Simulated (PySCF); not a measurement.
# How the numerical set-up moves the result for BeH, part 2 of 4

PySCF 2.14.0; each run moves one setting of the base script, with the edits that it forces. The steps go on from the part before.

### 4 X2c-svpall (X2C on)

Variant 2 changes basis set: minao → x2c-svpall; spin-free X2C: off → on.

Contents of input.py:

```python
from pyscf import gto, scf
from pyscf.geomopt.geometric_solver import optimize

mol = gto.M(
    atom='Be 0 0 0; H 0 0 1.216',
    basis='x2c-svpall',
    charge=0,
    spin=1,
    verbose=4,
)
mf = scf.ROHF(mol)
mf = mf.sfx2c1e()
mf.kernel()
mol_eq = optimize(mf, maxsteps=30)
print('optimised geometry (angstrom)')
print(mol_eq.tostring('raw'))
print('orbital energies (hartree):', mf.mo_energy[..., max(0, mol.nelec[1]-3):mol.nelec[0]+3].round(4))
```

Run with:

```bash
$ OMP_NUM_THREADS=1 python input.py
```

The log of the run:

```text
[... 14 set-up lines left out, the same as in an earlier log ...]
number of shells = 4
number of NR pGTOs = 26
number of NR cGTOs = 14
basis = x2c-svpall
[... 2 set-up lines left out, the same as in an earlier log ...]
******** <class 'pyscf.x2c.sfx2c1e.sfX2C1eROHF'> ********
method = sfX2C1eROHF
[... 14 set-up lines left out, the same as in an earlier log ...]
******** <class 'pyscf.x2c.sfx2c1e.SpinFreeX2CHelper'> ********
approx = 1e
xuncontract = 1
[... 1 set-up line left out, the same as in an earlier log ...]
init E= -15.0759520452926
  HOMO = -0.0879524168897408  LUMO = 0.0544715131480585  gap/eV = 3.87555
cycle= 1 E= -15.0996140682947  delta_E= -0.0237  |g|= 0.105  |ddm|= 0.882
  HOMO = -0.129120415324791  LUMO = 0.0540704168856743  gap/eV = 4.98488
cycle= 2 E= -15.1255298592077  delta_E= -0.0259  |g|= 0.0453  |ddm|= 0.382
  HOMO = -0.107687534061796  LUMO = 0.0671793806890324  gap/eV = 4.75837
cycle= 3 E= -15.1305715346172  delta_E= -0.00504  |g|= 0.00574  |ddm|= 0.238
  HOMO = -0.106734527627685  LUMO = 0.0668845007565614  gap/eV = 4.72441
cycle= 4 E= -15.1306022190041  delta_E= -3.07e-05  |g|= 0.00159  |ddm|= 0.0194
  HOMO = -0.106851891307526  LUMO = 0.066955356847246  gap/eV = 4.72954
cycle= 5 E= -15.1306066986583  delta_E= -4.48e-06  |g|= 0.000274  |ddm|= 0.00741
  HOMO = -0.106633171684162  LUMO = 0.0670467063916844  gap/eV = 4.72607
cycle= 6 E= -15.1306068005993  delta_E= -1.02e-07  |g|= 2.32e-05  |ddm|= 0.00109
  HOMO = -0.106635017105575  LUMO = 0.0670465940281514  gap/eV = 4.72612
cycle= 7 E= -15.1306068013882  delta_E= -7.89e-10  |g|= 4.83e-06  |ddm|= 0.000118
  HOMO = -0.106633803013111  LUMO = 0.0670465526779811  gap/eV = 4.72608
Extra cycle  E= -15.1306068014167  delta_E= -2.85e-11  |g|= 1.45e-06  |ddm|= 1.65e-05
converged SCF energy = -15.1306068014167
Create scanner for <class 'pyscf.grad.rohf.Gradients'>
Create scanner for <class 'pyscf.x2c.sfx2c1e.sfX2C1eROHF'>
input.py

Current date and time:

#|     Arguments passed to driver run_optimizer():      |#
logIni                    <dir>
maxiter                   30
----------------------------------------------------------
Custom engine selected.
Bonds will be generated from interatomic distances less than 1.20 times sum of covalent radii
6 internal coordinates being used (instead of 6 Cartesians)
Internal coordinate system (atoms numbered from 1):
Distance 1-2
Translation-X 1-2
Translation-Y 1-2
Translation-Z 1-2
Rotation-A 1-2
Rotation-B 1-2
Rotation-C 1-2
> ===== Optimization Info: ====
> Job type: Energy minimization
> Maximum number of optimization cycles: 30
> Initial / maximum trust radius (Angstrom): 0.100 / 0.300
> Convergence Criteria:
> Will converge when all 5 criteria are reached:
>  |Delta-E| < 1.00e-06
>  RMS-Grad  < 3.00e-04
>  Max-Grad  < 4.50e-04
>  RMS-Disp  < 1.20e-03
>  Max-Disp  < 1.80e-03
> === End Optimization Info ===

Geometry optimization cycle 1
Cartesian coordinates (Angstrom)
 Atom        New coordinates             dX        dY        dZ
  Be   0.000000   0.000000   0.000000    0.000000  0.000000  0.000000
   H   0.000000   0.000000   1.216000    0.000000  0.000000  0.000000

WARN: Mole.unit (angstrom) is changed to Bohr

New geometry
   1 Be     0.000000000000   0.000000000000   0.000000000000 AA    0.000000000000   0.000000000000   0.000000000000 Bohr
   2 H      0.000000000000   0.000000000000   1.216000000000 AA    0.000000000000   0.000000000000   2.297906967471 Bohr

******** <class 'pyscf.scf.hf.sfX2C1eROHF_Scanner'> ********
method = sfX2C1eROHF_Scanner
initial guess = minao
damping factor = 0
level_shift factor = 0
DIIS = <class 'pyscf.scf.diis.CDIIS'>
diis_start_cycle = 1
diis_space = 8
diis_damp = 0
SCF conv_tol = 1e-09
SCF conv_tol_grad = None
SCF max_cycles = 50
direct_scf = True
direct_scf_tol = 1e-13
num. doubly occ = 2  num. singly occ = 1

******** <class 'pyscf.x2c.sfx2c1e.SpinFreeX2CHelper'> ********
approx = 1e
xuncontract = 1
Set gradient conv threshold to 3.16228e-05
init E= -15.1306068014167
  HOMO = -0.106633991245964  LUMO = 0.0670463828170082  gap/eV = 4.72608
cycle= 1 E= -15.1306068014193  delta_E= -2.57e-12  |g|= 4.79e-07  |ddm|= 4.09e-06
  HOMO = -0.106633950143389  LUMO = 0.0670463617379459  gap/eV = 4.72608
Extra cycle  E= -15.1306068014196  delta_E= -2.63e-13  |g|= 1.59e-07  |ddm|= 1.35e-06
converged SCF energy = -15.1306068014196

******** <class 'pyscf.grad.rhf.Gradients_Scanner'> for <class 'pyscf.scf.hf.sfX2C1eROHF_Scanner'> ********
unit = Eh/Bohr
--------------- sfX2C1eROHF_Scanner gradients ---------------
         x                y                z
0 Be     0.0000000000     0.0000000000     0.0518318015
1 H    -0.0000000000    -0.0000000000    -0.0518318015
----------------------------------------------
cycle 1: E = -15.1306068014  dE = -15.1306  norm(grad) = 0.0733012
Step    0 : Gradient = 5.183e-02/5.183e-02 (rms/max) Energy = -15.1306068014
Hessian Eigenvalues: 5.00000e-02 5.00000e-02 5.00000e-02 ... 5.00000e-02 5.00000e-02 2.35333e-01

Geometry optimization cycle 2
Cartesian coordinates (Angstrom)
 Atom        New coordinates             dX        dY        dZ
  Be  -0.000000  -0.000000  -0.058275   -0.000000 -0.000000 -0.058275
   H   0.000000   0.000000   1.274275    0.000000  0.000000  0.058275
New geometry
   1 Be    -0.000000000008  -0.000000000067  -0.058275306626 AA   -0.000000000015  -0.000000000127  -0.110124369349 Bohr
   2 H      0.000000000008   0.000000000067   1.274275306626 AA    0.000000000015   0.000000000127   2.408031336820 Bohr

******** <class 'pyscf.scf.hf.sfX2C1eROHF_Scanner'> ********
method = sfX2C1eROHF_Scanner
initial guess = minao
damping factor = 0
level_shift factor = 0
DIIS = <class 'pyscf.scf.diis.CDIIS'>
diis_start_cycle = 1
diis_space = 8
diis_damp = 0
SCF conv_tol = 1e-09
SCF conv_tol_grad = None
SCF max_cycles = 50
direct_scf = True
direct_scf_tol = 1e-13
num. doubly occ = 2  num. singly occ = 1

******** <class 'pyscf.x2c.sfx2c1e.SpinFreeX2CHelper'> ********
approx = 1e
xuncontract = 1
Set gradient conv threshold to 3.16228e-05
init E= -15.1124574110382
  HOMO = -0.119876484309142  LUMO = 0.0555953750868656  gap/eV = 4.77483
cycle= 1 E= -15.1362683220546  delta_E= -0.0238  |g|= 0.0128  |ddm|= 0.0683
  HOMO = -0.109044935824584  LUMO = 0.0663080573652062  gap/eV = 4.77160
cycle= 2 E= -15.1363590255017  delta_E= -9.07e-05  |g|= 0.00208  |ddm|= 0.0155
  HOMO = -0.110654524298441  LUMO = 0.0652850519120486  gap/eV = 4.78756
cycle= 3 E= -15.1363624626623  delta_E= -3.44e-06  |g|= 0.000294  |ddm|= 0.00312
  HOMO = -0.110658232798773  LUMO = 0.0652930238989195  gap/eV = 4.78788
cycle= 4 E= -15.1363625600189  delta_E= -9.74e-08  |g|= 3.59e-05  |ddm|= 0.000931
  HOMO = -0.110646694399366  LUMO = 0.0652951963322391  gap/eV = 4.78762
cycle= 5 E= -15.1363625615985  delta_E= -1.58e-09  |g|= 4.35e-06  |ddm|= 0.00013
  HOMO = -0.110645725668128  LUMO = 0.0652956228274208  gap/eV = 4.78761
cycle= 6 E= -15.1363625616227  delta_E= -2.41e-11  |g|= 5.35e-07  |ddm|= 1.77e-05
  HOMO = -0.110645485636047  LUMO = 0.0652957278655685  gap/eV = 4.78760
Extra cycle  E= -15.136362561623  delta_E= -3.02e-13  |g|= 1.69e-07  |ddm|= 1.63e-06
converged SCF energy = -15.136362561623

******** <class 'pyscf.grad.rhf.Gradients_Scanner'> for <class 'pyscf.scf.hf.sfX2C1eROHF_Scanner'> ********
unit = Eh/Bohr
--------------- sfX2C1eROHF_Scanner gradients ---------------
         x                y                z
0 Be    -0.0000000000     0.0000000000     0.0042822365
1 H     0.0000000000    -0.0000000000    -0.0042822365
----------------------------------------------
cycle 2: E = -15.1363625616  dE = -0.00575576  norm(grad) = 0.006056
Step    1 : Displace = 5.828e-02/5.828e-02 (rms/max) Trust = 1.000e-01 (=) Grad = 4.282e-03/4.282e-03 (rms/max) E (change) = -15.1363625616 (-5.756e-03) Quality = 1.008
Hessian Eigenvalues: 5.00000e-02 5.00000e-02 5.00000e-02 ... 5.00000e-02 5.00000e-02 2.15890e-01

Geometry optimization cycle 3
Cartesian coordinates (Angstrom)
 Atom        New coordinates             dX        dY        dZ
  Be   0.000000  -0.000000  -0.063523    0.000000 -0.000000 -0.005248
   H  -0.000000   0.000000   1.279523   -0.000000  0.000000  0.005248
New geometry
   1 Be     0.000000000010  -0.000000000090  -0.063523485919 AA    0.000000000018  -0.000000000170  -0.120041990864 Bohr
   2 H     -0.000000000010   0.000000000090   1.279523485919 AA   -0.000000000018   0.000000000170   2.417948958335 Bohr

******** <class 'pyscf.scf.hf.sfX2C1eROHF_Scanner'> ********
method = sfX2C1eROHF_Scanner
initial guess = minao
damping factor = 0
level_shift factor = 0
DIIS = <class 'pyscf.scf.diis.CDIIS'>
diis_start_cycle = 1
diis_space = 8
diis_damp = 0
SCF conv_tol = 1e-09
SCF conv_tol_grad = None
SCF max_cycles = 50
direct_scf = True
direct_scf_tol = 1e-13
num. doubly occ = 2  num. singly occ = 1

******** <class 'pyscf.x2c.sfx2c1e.SpinFreeX2CHelper'> ********
approx = 1e
xuncontract = 1
Set gradient conv threshold to 3.16228e-05
init E= -15.1341462494908
  HOMO = -0.111891889580807  LUMO = 0.0641894889721317  gap/eV = 4.79142
cycle= 1 E= -15.1364142122242  delta_E= -0.00227  |g|= 0.00116  |ddm|= 0.00592
  HOMO = -0.110876340840352  LUMO = 0.0652301357523162  gap/eV = 4.79210
cycle= 2 E= -15.1364150061659  delta_E= -7.94e-07  |g|= 0.000189  |ddm|= 0.00154
  HOMO = -0.111036769861408  LUMO = 0.0651261116160279  gap/eV = 4.79364
cycle= 3 E= -15.1364150352332  delta_E= -2.91e-08  |g|= 2.66e-05  |ddm|= 0.000295
  HOMO = -0.111037470424729  LUMO = 0.0651267019118682  gap/eV = 4.79367
cycle= 4 E= -15.1364150360304  delta_E= -7.97e-10  |g|= 3.4e-06  |ddm|= 8.62e-05
  HOMO = -0.111036386900327  LUMO = 0.065126942045016  gap/eV = 4.79365
Extra cycle  E= -15.1364150360433  delta_E= -1.29e-11  |g|= 1.16e-06  |ddm|= 9.04e-06
converged SCF energy = -15.1364150360433

******** <class 'pyscf.grad.rhf.Gradients_Scanner'> for <class 'pyscf.scf.hf.sfX2C1eROHF_Scanner'> ********
unit = Eh/Bohr
--------------- sfX2C1eROHF_Scanner gradients ---------------
         x                y                z
0 Be     0.0000000000     0.0000000000     0.0010326325
1 H    -0.0000000000    -0.0000000000    -0.0010326325
----------------------------------------------
cycle 3: E = -15.136415036  dE = -5.24744e-05  norm(grad) = 0.00146036
Step    2 : Displace = 5.248e-03/5.248e-03 (rms/max) Trust = 1.414e-01 (+) Grad = 1.033e-03/1.033e-03 (rms/max) E (change) = -15.1364150360 (-5.247e-05) Quality = 1.236
Hessian Eigenvalues: 5.00000e-02 5.00000e-02 5.00000e-02 ... 5.00000e-02 5.00000e-02 1.63830e-01

Geometry optimization cycle 4
Cartesian coordinates (Angstrom)
 Atom        New coordinates             dX        dY        dZ
  Be  -0.000000  -0.000000  -0.065191   -0.000000 -0.000000 -0.001668
   H   0.000000   0.000000   1.281191    0.000000  0.000000  0.001668
New geometry
   1 Be    -0.000000000100  -0.000000000118  -0.065191209228 AA   -0.000000000189  -0.000000000224  -0.123193531170 Bohr
   2 H      0.000000000100   0.000000000118   1.281191209228 AA    0.000000000189   0.000000000224   2.421100498641 Bohr

******** <class 'pyscf.scf.hf.sfX2C1eROHF_Scanner'> ********
method = sfX2C1eROHF_Scanner
initial guess = minao
damping factor = 0
level_shift factor = 0
DIIS = <class 'pyscf.scf.diis.CDIIS'>
diis_start_cycle = 1
diis_space = 8
diis_damp = 0
SCF conv_tol = 1e-09
SCF conv_tol_grad = None
SCF max_cycles = 50
direct_scf = True
direct_scf_tol = 1e-13
num. doubly occ = 2  num. singly occ = 1

******** <class 'pyscf.x2c.sfx2c1e.SpinFreeX2CHelper'> ********
approx = 1e
xuncontract = 1
Set gradient conv threshold to 3.16228e-05
init E= -15.1356958300801
  HOMO = -0.111433987989267  LUMO = 0.0647732130148579  gap/eV = 4.79484
cycle= 1 E= -15.1364182936947  delta_E= -0.000722  |g|= 0.000367  |ddm|= 0.00187
  HOMO = -0.111110067918314  LUMO = 0.0651060733124722  gap/eV = 4.79509
cycle= 2 E= -15.1364183743552  delta_E= -8.07e-08  |g|= 6.03e-05  |ddm|= 0.000491
  HOMO = -0.111161391929493  LUMO = 0.0650727215810768  gap/eV = 4.79557
cycle= 3 E= -15.1364183773119  delta_E= -2.96e-09  |g|= 8.49e-06  |ddm|= 9.45e-05
  HOMO = -0.111161621898472  LUMO = 0.0650729058192877  gap/eV = 4.79559
cycle= 4 E= -15.1364183773929  delta_E= -8.11e-11  |g|= 1.09e-06  |ddm|= 2.76e-05
  HOMO = -0.111161269709674  LUMO = 0.0650729845701281  gap/eV = 4.79558
Extra cycle  E= -15.1364183773943  delta_E= -1.32e-12  |g|= 3.71e-07  |ddm|= 2.89e-06
converged SCF energy = -15.1364183773943

******** <class 'pyscf.grad.rhf.Gradients_Scanner'> for <class 'pyscf.scf.hf.sfX2C1eROHF_Scanner'> ********
unit = Eh/Bohr
--------------- sfX2C1eROHF_Scanner gradients ---------------
         x                y                z
0 Be     0.0000000000     0.0000000000     0.0000298126
1 H    -0.0000000000    -0.0000000000    -0.0000298126
----------------------------------------------
cycle 4: E = -15.1364183774  dE = -3.34135e-06  norm(grad) = 4.21613e-05
Step    3 : Displace = 1.668e-03/1.668e-03 (rms/max) Trust = 2.000e-01 (+) Grad = 2.981e-05/2.981e-05 (rms/max) E (change) = -15.1364183774 (-3.341e-06) Quality = 1.027
Hessian Eigenvalues: 5.00000e-02 5.00000e-02 5.00000e-02 ... 5.00000e-02 5.00000e-02 1.59100e-01

Geometry optimization cycle 5
Cartesian coordinates (Angstrom)
 Atom        New coordinates             dX        dY        dZ
  Be  -0.000000  -0.000000  -0.065241   -0.000000 -0.000000 -0.000050
   H   0.000000   0.000000   1.281241    0.000000  0.000000  0.000050
New geometry
   1 Be    -0.000000000195  -0.000000000253  -0.065240788535 AA   -0.000000000368  -0.000000000479  -0.123287222481 Bohr
   2 H      0.000000000195   0.000000000253   1.281240788535 AA    0.000000000368   0.000000000479   2.421194189952 Bohr

******** <class 'pyscf.scf.hf.sfX2C1eROHF_Scanner'> ********
method = sfX2C1eROHF_Scanner
initial guess = minao
damping factor = 0
level_shift factor = 0
DIIS = <class 'pyscf.scf.diis.CDIIS'>
diis_start_cycle = 1
diis_space = 8
diis_damp = 0
SCF conv_tol = 1e-09
SCF conv_tol_grad = None
SCF max_cycles = 50
direct_scf = True
direct_scf_tol = 1e-13
num. doubly occ = 2  num. singly occ = 1

******** <class 'pyscf.x2c.sfx2c1e.SpinFreeX2CHelper'> ********
approx = 1e
xuncontract = 1
Set gradient conv threshold to 3.16228e-05
init E= -15.1363968812128
  HOMO = -0.111173042225076  LUMO = 0.0650624689398319  gap/eV = 4.79561
cycle= 1 E= -15.1364183800979  delta_E= -2.15e-05  |g|= 1.1e-05  |ddm|= 5.61e-05
  HOMO = -0.111163389384453  LUMO = 0.0650723824600699  gap/eV = 4.79562
cycle= 2 E= -15.1364183801699  delta_E= -7.2e-11  |g|= 1.82e-06  |ddm|= 1.46e-05
  HOMO = -0.111164699457539  LUMO = 0.0650715282782107  gap/eV = 4.79563
Extra cycle  E= -15.1364183801724  delta_E= -2.58e-12  |g|= 4.42e-07  |ddm|= 2.48e-06
converged SCF energy = -15.1364183801724

******** <class 'pyscf.grad.rhf.Gradients_Scanner'> for <class 'pyscf.scf.hf.sfX2C1eROHF_Scanner'> ********
unit = Eh/Bohr
--------------- sfX2C1eROHF_Scanner gradients ---------------
         x                y                z
0 Be    -0.0000000000    -0.0000000000     0.0000001681
1 H     0.0000000000     0.0000000000    -0.0000001681
----------------------------------------------
cycle 5: E = -15.1364183802  dE = -2.77817e-09  norm(grad) = 2.37734e-07
Step    4 : Displace = 4.958e-05/4.958e-05 (rms/max) Trust = 2.828e-01 (+) Grad = 1.681e-07/1.681e-07 (rms/max) E (change) = -15.1364183802 (-2.778e-09) Quality = 0.995
Hessian Eigenvalues: 5.00000e-02 5.00000e-02 5.00000e-02 ... 5.00000e-02 5.00000e-02 1.59100e-01
Converged! =D

    #| If this code has benefited your research, please support us by citing: |#
    #| Wang, L.-P.; Song, C.C. (2016) "Geometry optimization made simple with |#
    #| translation and rotation coordinates", J. Chem, Phys. 144, 214108.     |#
    #|                                     |#
optimised geometry (angstrom)
Be         -0.00000000       -0.00000000       -0.06524079
H           0.00000000        0.00000000        1.28124079
orbital energies (hartree): [-4.7032 -0.4899 -0.1066  0.067   0.067   0.1458]
```

It took 1.2 s on 1 thread of Arm Neoverse V2, shared host.

Outcome: at the starting geometry E(SCF) = -15.130607 Eh, 7 cycles, optimised bond 1.346 Å in 5 steps; the optimisation lowers the energy by 0.158 eV.

The steps of the relaxation:

| step | energy from step 1 (hartree) |
| --- | --- |
| 1 | 0.000000 |
| 2 | -0.005756 |
| 3 | -0.005808 |
| 4 | -0.005812 |
| 5 | -0.005812 |

The bond:

| bond | before (Å) | after (Å) | change (Å) |
| --- | --- | --- | --- |
| Be1–H2 | 1.216 | 1.346 | +0.130 |

[end of part 2 of 4]
